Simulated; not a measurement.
# ZrNbN2: one candidate of a structure search, part 3 of 3

Where does this trial cell of ZrNbN2 go when cell and atoms are let free?

DFT PBE, scalar-relativistic, plane waves, PAW.

## 4. Final relaxation

The end of the coarse run is made exact in the group found at a tolerance of 0.06 Å and reduced to its primitive cell. The moments had died out, so spin is switched off.

input.yaml

```yaml
crystal:
  lattice:
    - [3.9030941331, 0.0, 0.0]
    - [0.0, 3.9030941331, 0.0]
    - [0.0, 0.0, 5.294697155]
  atoms:
    - { symbol: Zr, position: [0.5, 0.5, 0.0] }
    - { symbol: Nb, position: [0.0, 0.0, 0.0] }
    - { symbol: "N", position: [0.0, 0.0, 0.3880528385] }
    - { symbol: "N", position: [0.0, 0.0, 0.6119471615] }
basis:
  ecutwfc: 420
kpoints:
  mp_grid: { grid: [12, 12, 10] }
hamiltonian:
  xc: pbe
scf:
  occupations: { method: gaussian, width: 0.1 }
output:
  forces: true
  stress: true
  eigenvalues: true
relax:
  adjacent_minimum: "off"
  f_tol: 0.01
  max_steps: 80
  cell: { stress_tol: 0.05 }
```

Started as:

```
$ dft run input.yaml --threads 1 --pin off --max-ram 2560MiB --backend cpu --events-out ev --progress --plain --runs-dir out
```

Standard output:

```text
Warning: RAYON_NUM_THREADS=1 ignored (pool sized by the plan → 1); use --threads N
Engine: dft, x86_64-unknown-linux-gnu
Pseudopotentials: kind: paw
Pseudopotential: Zr, paw, valence charge 12, recommended cutoff 420 eV (normal), Zr.paw
Pseudopotential: Nb, paw, valence charge 13, recommended cutoff 420 eV (normal), Nb.paw
Pseudopotential: N, paw, valence charge 5, recommended cutoff 420 eV (normal), N.paw
Functional definition: PBE
  parameter kappa = 0.804
  parameter beta = 0.06672455060314922
  exchange = pbe_x(kappa = kappa, mu = beta*pi^2/3)
  correlation = pbe_c(beta = beta)
Crystal: 4 atoms, lattice volume = 80.660 Å³
Basis set: ecut = 420 eV, 1561 PW (Γ), exchange–correlation on 54×54×72 points (8 copies of the dense FFT grid, shifted against one another)
Bands: 22, of which v1, the nominal top of the filled ones, is band 18 counted from 1 (17 counted from 0)
Symmetry: 16 space group operations
Space group: P4/mmm (ITA 123), of the structure as read, at distance tolerance 4.3e-5 Å
k-points: 168 of 1440
Non-local potential: Zr, projectors of the file, l = 0: 3, l = 1: 2, l = 2: 2, l = 3: 2
Non-local potential: Nb, projectors of the file, l = 0: 3, l = 1: 2, l = 2: 2, l = 3: 1
Non-local potential: N, projectors of the file, l = 0: 2, l = 1: 2, l = 2: 1
PAW form: soft (Blöchl's): semilocal exchange-correlation on the pseudo side does not see the compensation charge
PAW one-centre angular grid: Zr, 590 points (default); XC on 64 Gauss nodes
PAW one-centre angular grid: Nb, 590 points (default); XC on 64 Gauss nodes
PAW one-centre angular grid: N, 110 points (default); XC on 64 Gauss nodes
Initial density: superposition of atomic densities (neutral atoms: chi_scale 0, normalization atom), corrected by the library's trained network
Initial wavefunctions: pseudopotential atomic-orbital guess
Functional: x = pbe(κ = 0.804, μ = 0.2195149727645171), c = pbe(β = 0.06672455060314922)
SCF iter   1: F=—  HF=-9502.180793 eV  |F-HF|=—  |Δ(HF+E_count)|=         —  Δρ=1.57e-2  dr2=4.62e-1  ethr=1.77e-3  ⟨swp⟩=4.4  Hψ=16248  notcnv=0
preconditioner: auto → LDOS  [metal: Δε(μ)=0.019 eV  Ē_g=5.883 eV  σ=0.100 eV  W_gap=0.11  n_scr=20 (ndim 8)  ℏωp=17.0 eV  f_vac=0.112  D(μ)=2.26/eV (n_scr^D=14)  β→1.0]
SCF iter   2: F=—  HF=-9502.135074 eV  |F-HF|=—  |Δ(HF+E_count)|=   4.57e-2  Δρ=6.41e-3  dr2=4.75e-2  ethr=1.32e-3  ⟨swp⟩=2.5  Hψ=7229  notcnv=0  defer=11
SCF iter   3: F=—  HF=-9502.128261 eV  |F-HF|=—  |Δ(HF+E_count)|=   6.81e-3  Δρ=1.41e-3  dr2=3.54e-3  ethr=1.36e-4  ⟨swp⟩=2.0  Hψ=6182  notcnv=0  defer=13
SCF iter   4: F=—  HF=-9502.128091 eV  |F-HF|=—  |Δ(HF+E_count)|=   1.70e-4  Δρ=2.31e-4  dr2=1.09e-4  ethr=1.01e-5  ⟨swp⟩=2.0  Hψ=4539  notcnv=0  defer=13
SCF iter   5: F=—  HF=-9502.128099 eV  |F-HF|=—  |Δ(HF+E_count)|=   8.35e-6  Δρ=4.19e-5  dr2=1.67e-6  ethr=3.12e-7  ⟨swp⟩=2.0  Hψ=4739  notcnv=0  defer=13
SCF iter   6: F=—  HF=-9502.128008 eV  |F-HF|=—  |Δ(HF+E_count)|=   9.11e-5  Δρ=1.61e-5  dr2=8.35e-8  ethr=2.86e-10  ⟨swp⟩=8.2  Hψ=19727  notcnv=0
SCF iter   7: F=-9502.128008 eV  HF=-9502.128008 eV  |F-HF|=1.93e-9  |Δ(HF+E_count)|=   5.29e-8  Δρ=2.89e-6  dr2=4.41e-9  ethr=2.38e-10  ⟨swp⟩=2.5  Hψ=12800  notcnv=0
SCF 1 converged in 7 iterations: F = -9502.128008 eV  dr2 = 4.41e-9
relax step   1: F+E_penalty+E_count = -9502.12800813 eV  Δ(F+E_penalty+E_count) = +0.000e0 eV  max|allowed force component| = 1.969e-2 eV/Å  Δτ_max = 0.0000 Å  P = -0.223 GPa  Ω = 80.660 Å³  (7 SCF iters, dr2 threshold 1.00e-7 eV, accepted)
Crystal: 4 atoms, lattice volume = 80.009 Å³
Initial density: handed on by an earlier stage of this run
Initial wavefunctions: those handed on with the density
iter 1 solved again at ethr=1.60e-5 eV; its pass at ethr=3.10e-3 eV (dr2=5.61e-3 eV) is discarded
SCF iter   1: F=—  HF=-9502.130070 eV  |F-HF|=—  |Δ(HF+E_count)|=         —  Δρ=1.51e-3  dr2=5.94e-3  ethr=1.60e-5  ⟨swp⟩=2.3  Hψ=21631  notcnv=0
preconditioner: auto → LDOS  [metal: Δε(μ)=0.008 eV  Ē_g=5.828 eV  σ=0.100 eV  W_gap=0.05  n_scr=20 (ndim 8)  ℏωp=17.1 eV  f_vac=0.133  D(μ)=2.52/eV (n_scr^D=20)  β→1.0]
SCF iter   2: F=—  HF=-9502.129120 eV  |F-HF|=—  |Δ(HF+E_count)|=   9.50e-4  Δρ=6.96e-4  dr2=6.04e-4  ethr=1.60e-5  ⟨swp⟩=2.0  Hψ=5015  notcnv=0
SCF iter   3: F=—  HF=-9502.129077 eV  |F-HF|=—  |Δ(HF+E_count)|=   4.37e-5  Δρ=1.14e-4  dr2=1.27e-5  ethr=1.73e-6  ⟨swp⟩=2.0  Hψ=5078  notcnv=0
SCF iter   4: F=—  HF=-9502.128997 eV  |F-HF|=—  |Δ(HF+E_count)|=   7.97e-5  Δρ=2.91e-5  dr2=6.04e-7  ethr=3.64e-8  ⟨swp⟩=2.1  Hψ=6636  notcnv=0
SCF iter   5: F=-9502.128997 eV  HF=-9502.128997 eV  |F-HF|=2.78e-8  |Δ(HF+E_count)|=   2.10e-7  Δρ=7.28e-6  dr2=5.83e-8  ethr=9.90e-10  ⟨swp⟩=5.2  Hψ=15787  notcnv=0
SCF 2 converged in 5 iterations: F = -9502.128997 eV  dr2 = 5.83e-8
relax step   2: F+E_penalty+E_count = -9502.12899707 eV  Δ(F+E_penalty+E_count) = -9.889e-4 eV  max|allowed force component| = 1.202e-2 eV/Å  Δτ_max = 0.0000 Å  P = +0.275 GPa  Ω = 80.009 Å³  energy of the carried Pulay correction = +9.567e-4 eV  (5 SCF iters, dr2 threshold 3.47e-7 eV, accepted)
Crystal: 4 atoms, lattice volume = 80.342 Å³
iter 1 solved again at ethr=4.00e-6 eV; its pass at ethr=3.10e-3 eV (dr2=1.40e-3 eV) is discarded
SCF iter   1: F=—  HF=-9502.129206 eV  |F-HF|=—  |Δ(HF+E_count)|=         —  Δρ=7.46e-4  dr2=1.47e-3  ethr=4.00e-6  ⟨swp⟩=2.8  Hψ=21602  notcnv=0
preconditioner: auto → LDOS  [metal: Δε(μ)=0.009 eV  Ē_g=5.838 eV  σ=0.100 eV  W_gap=0.05  n_scr=20 (ndim 8)  ℏωp=17.1 eV  f_vac=0.135  D(μ)=2.58/eV (n_scr^D=20)  β→1.0]
SCF iter   2: F=—  HF=-9502.128962 eV  |F-HF|=—  |Δ(HF+E_count)|=   2.44e-4  Δρ=2.94e-4  dr2=1.00e-4  ethr=4.00e-6  ⟨swp⟩=2.0  Hψ=5000  notcnv=0
SCF iter   3: F=—  HF=-9502.128874 eV  |F-HF|=—  |Δ(HF+E_count)|=   8.79e-5  Δρ=5.51e-5  dr2=2.75e-6  ethr=2.86e-7  ⟨swp⟩=2.0  Hψ=5125  notcnv=0
SCF iter   4: F=-9502.128874 eV  HF=-9502.128874 eV  |F-HF|=2.99e-8  |Δ(HF+E_count)|=   1.84e-8  Δρ=1.25e-5  dr2=1.53e-7  ethr=9.47e-10  ⟨swp⟩=6.2  Hψ=16878  notcnv=0
SCF 3 converged in 4 iterations: F = -9502.128874 eV  dr2 = 1.53e-7
relax step   3: F+E_penalty+E_count = -9502.12887436 eV  Δ(F+E_penalty+E_count) = +1.227e-4 eV  max|allowed force component| = 1.499e-3 eV/Å  Δτ_max = 0.0001 Å  P = -0.001 GPa  Ω = 80.342 Å³  energy of the carried Pulay correction = +4.673e-4 eV  (4 SCF iters, dr2 threshold 3.31e-7 eV, accepted)
Initial wavefunctions: pseudopotential atomic-orbital guess (no wavefunctions were taken with the density)
iter 1 solved again at ethr=1.13e-8 eV; its pass at ethr=3.10e-3 eV (dr2=3.94e-6 eV) is discarded
SCF iter   1: F=—  HF=-9502.128453 eV  |F-HF|=—  |Δ(HF+E_count)|=         —  Δρ=2.48e-5  dr2=1.92e-7  ethr=1.13e-8  ⟨swp⟩=4.0  Hψ=28814  notcnv=0
preconditioner: auto → LDOS  [metal: Δε(μ)=0.002 eV  Ē_g=5.831 eV  σ=0.100 eV  W_gap=0.01  n_scr=20 (ndim 8)  ℏωp=17.1 eV  f_vac=0.135  D(μ)=2.56/eV (n_scr^D=20)  β→1.0]
SCF iter   2: F=—  HF=-9502.128369 eV  |F-HF|=—  |Δ(HF+E_count)|=   8.44e-5  Δρ=1.47e-5  dr2=7.45e-8  ethr=5.48e-10  ⟨swp⟩=3.0  Hψ=8353  notcnv=0
SCF iter   3: F=—  HF=-9502.128369 eV  |F-HF|=—  |Δ(HF+E_count)|=   1.86e-8  Δρ=4.49e-6  dr2=6.24e-9  ethr=2.13e-10  ⟨swp⟩=2.1  Hψ=5186  notcnv=0
SCF iter   4: F=—  HF=-9502.128369 eV  |F-HF|=—  |Δ(HF+E_count)|=   6.03e-9  Δρ=1.66e-6  dr2=1.74e-9  ethr=1.78e-11  ⟨swp⟩=2.0  Hψ=6660  notcnv=0
SCF iter   5: F=—  HF=-9502.128369 eV  |F-HF|=—  |Δ(HF+E_count)|=  7.28e-12  Δρ=4.60e-7  dr2=5.46e-11  ethr=4.97e-12  ⟨swp⟩=2.0  Hψ=5011  notcnv=0
SCF iter   6: F=-9502.128369 eV  HF=-9502.128369 eV  |F-HF|=3.64e-12  |Δ(HF+E_count)|=  4.37e-11  Δρ=8.04e-8  dr2=2.94e-12  ethr=1.00e-12  ⟨swp⟩=4.0  Hψ=12337  notcnv=0
SCF 4 converged in 6 iterations: F = -9502.128369 eV  dr2 = 2.94e-12
relax step   4: F+E_penalty+E_count = -9502.12836889 eV  Δ(F+E_penalty+E_count) = +5.055e-4 eV  max|allowed force component| = 1.845e-3 eV/Å  Δτ_max = 0.0000 Å  P = -0.010 GPa  Ω = 80.342 Å³  stress off target by 3.90e-2 GPa  SCF on the basis re-selected at this cell (its energy is not comparable with the rows above)  (6 SCF iters)
basis re-selected at this cell: Δ(F+E_penalty+E_count) = +5.055e-4 eV, ΔP = -0.009 GPa vs the last step (what re-selecting the basis moved, of the pressure what is left beyond the Pulay correction that the steps carried, after the strain that the cell walked since its last selection, with what the two solves' SCF thresholds leave and, on support functions, any second-order correction that the steps lacked; it is no measure of the basis error at this ecutwfc). This SCF's stress stands 3.90e-2 GPa from its target on what of the cell is left free (relax.cell.stress_tol is 5.00e-2 GPa) and its largest allowed force component is 1.85e-3 eV/Å (relax.f_tol is 1.00e-2 eV/Å): within both
SCF converged after 6 iterations
Free energy (F): -9502.128369 eV
Harris-Foulkes:  -9502.128369 eV  (|F-HF|=3.64e-12)
Internal energy: -9502.115550 eV  (E = F + TS)
E sigma→0 (E₀):  -9502.121959 eV
Entropy (-TS):   -0.012819 eV (-3.205 meV/atom)
Fermi energy:    9.091927 eV
--- Per-component energies (eV) ---
  E_band       = -360.930572
  E_kinetic    = 985.507373
  E_local      = -2793.520855  (includes V_loc(G=0)·N_el)
  E_nonlocal   = 296.430424
  E_hartree    = 964.524323
  E_xc         = -453.142211
  E_vxc        = -550.862933  (∫ρ·V_xc dr)
  E_paw        = -6282.961002  (= ΣΔE_a)
  E_vpaw       = -227.533496  (= ΣTr[D̂ρ^β])
  E_aug_tail   = 0.000226  (compensation charges beyond the density's cutoff)
  E_ewald      = -2218.953827
  E_smearing   = -0.012819  (= −TS)
  E_closure    = 0.000000  (closes the sum)
  Σ components = -9502.128369   (vs F -9502.128369, Δ=0.00e0)
--- Forces (eV/Å), atoms counted from 1 ---
  atom   1  Zr     0.00000000    -0.00000000     0.00000000
  atom   2  Nb    -0.00000000     0.00000000     0.00000000
  atom   3  N     -0.00000000     0.00000000     0.00184512
  atom   4  N      0.00000000    -0.00000000    -0.00184512
  max |Σ_I F_I| component: 6.94e-18 eV/Å
--- Stress (GPa, compression-positive) ---
        0.004561      -0.000000       0.000000
       -0.000000       0.004561       0.000000
        0.000000       0.000000      -0.038968
  P = ⅓ Tr σ = -0.0099 GPa (-0.099 kbar)
--- Band table (eV; the first three rows and the last of 168) ---
  k-point 0: bands = ["-45.3618", "-40.2926", "-21.7375", "-21.5953", "-21.5953", "-18.6603", "-18.0640", "-18.0640", "-13.1591", "-1.0908", "0.5926", "2.6832", "2.6832", "5.2007", "5.6473", "6.7438", "7.3355", "7.3355", "9.2152", "11.4107", "11.4107", "12.8629"]
  k-point 1: bands = ["-45.3618", "-40.2926", "-21.7387", "-21.5953", "-21.5953", "-18.6604", "-18.0640", "-18.0640", "-13.1485", "-1.3411", "0.8876", "2.6554", "2.6554", "5.2075", "5.6495", "6.7442", "7.4506", "7.4506", "9.2661", "11.3641", "11.3641", "12.6423"]
  k-point 2: bands = ["-45.3617", "-40.2926", "-21.7420", "-21.5952", "-21.5952", "-18.6607", "-18.0640", "-18.0640", "-13.1202", "-1.8012", "1.4693", "2.5861", "2.5861", "5.2248", "5.6553", "6.7453", "7.7769", "7.7769", "9.4177", "11.2076", "11.2076", "12.1459"]
  k-point 167: bands = ["-45.3519", "-40.2948", "-21.7325", "-21.6994", "-21.6994", "-18.6613", "-18.0437", "-18.0437", "-13.0004", "-2.4141", "1.9168", "1.9168", "2.8809", "7.4066", "7.4392", "8.1201", "8.1201", "8.8701", "8.8701", "10.5003", "11.0016", "11.7111"]
--- Relaxed structure (3 steps of the walk, 3 accepted, 1 SCFs on fresh bases) ---
  F+E_penalty+E_count = -9502.12836889 eV   max|allowed force component| = 1.845e-3 eV/Å   (the final SCF, on the basis selected at the relaxed cell)
  cell:  # Å, volume = 80.3417 Å³
    - [3.8949493901372176, -4.349471218192508e-34, 2.174735609096254e-35]
    - [-1.7397884872770032e-34, 3.8949493901372176, -8.698942436385016e-35]
    - [5.900224821487346e-35, -1.1800449642974692e-34, 5.295868384390168]
  atoms:
    - { symbol: Zr, position: [0.5, 0.5, -1.1367092205692195e-36] }
    - { symbol: Nb, position: [7.384685200833208e-36, -2.409358956226169e-37, -1.1367092205692194e-36] }
    - { symbol: N, position: [-1.1456501836855435e-35, -6.264333286188038e-37, 0.38805923938785775] }
    - { symbol: N, position: [2.2467272266809026e-35, -6.2643332861880245e-37, 0.6119407606121423] }
```

Wall time 53 s (1 thread of Intel Xeon Platinum 8375C at 2.90GHz (Ice Lake), shared host); peak memory 0.57 GiB.

Step by step:

| step | energy from step 1 (eV/cell) | largest force component (eV/Å) | pressure (GPa) | volume (Å³) |
| --- | --- | --- | --- | --- |
| 1 | 0.0000 | 0.0197 | -0.22 | 80.66 |
| 2 | -0.0010 | 0.0120 | 0.27 | 80.01 |
| 3 | -0.0009 | 0.0015 | 0.00 | 80.34 |
| 4 | -0.0004 | 0.0018 | -0.01 | 80.34 |

Step 1 is the start. Step 4 repeats the geometry before it on a plane-wave basis chosen anew for that cell, so its energy need not be comparable with the rows above.

|  | before | after | change |
| --- | --- | --- | --- |
| a (Å) | 3.903 | 3.895 | -0.2 % |
| b (Å) | 3.903 | 3.895 | -0.2 % |
| c (Å) | 5.295 | 5.296 | 0.0 % |
| volume (Å³/atom) | 20.17 | 20.09 | -0.4 % |
| shortest distance (Å) | 1.185 | 1.186 | 0.0 % |
| space group (0.01 Å) | P4/mmm | P4/mmm | same |

Forces and stress were held to the start's 16 operations: a distortion of lower symmetry was not tested.

## 5. Summary of results

What follows sums up all 3 parts. Changes of volume or cell count from the first structure of part 1.

| quantity | value |
| --- | --- |
| symmetry at the end (tolerance 0.05 Å) | space group P4/mmm (No. 123) |
| conventional cell | a = 3.895 Å, b = 3.895 Å, c = 5.296 Å, α = 90.00°, β = 90.00°, γ = 90.00° |
| volume | 20.09 Å³/atom |
| energy over the elements (uncorrected; H, N, O, F and Cl as molecules) | +0.51 eV/atom |
| gap on the mesh | none (metal) |

The space group P4/mmm (No. 123) is kept, and the volume per atom grows by 24.4 % from the first guess. With a positive formation energy it can't be a ground state. No finished test with a distortion of lower symmetry is shown, so the end may be a saddle point. Some metallic runs here have no spin polarisation while others do, so their energies compare only roughly. Other magnetic orders were not searched.
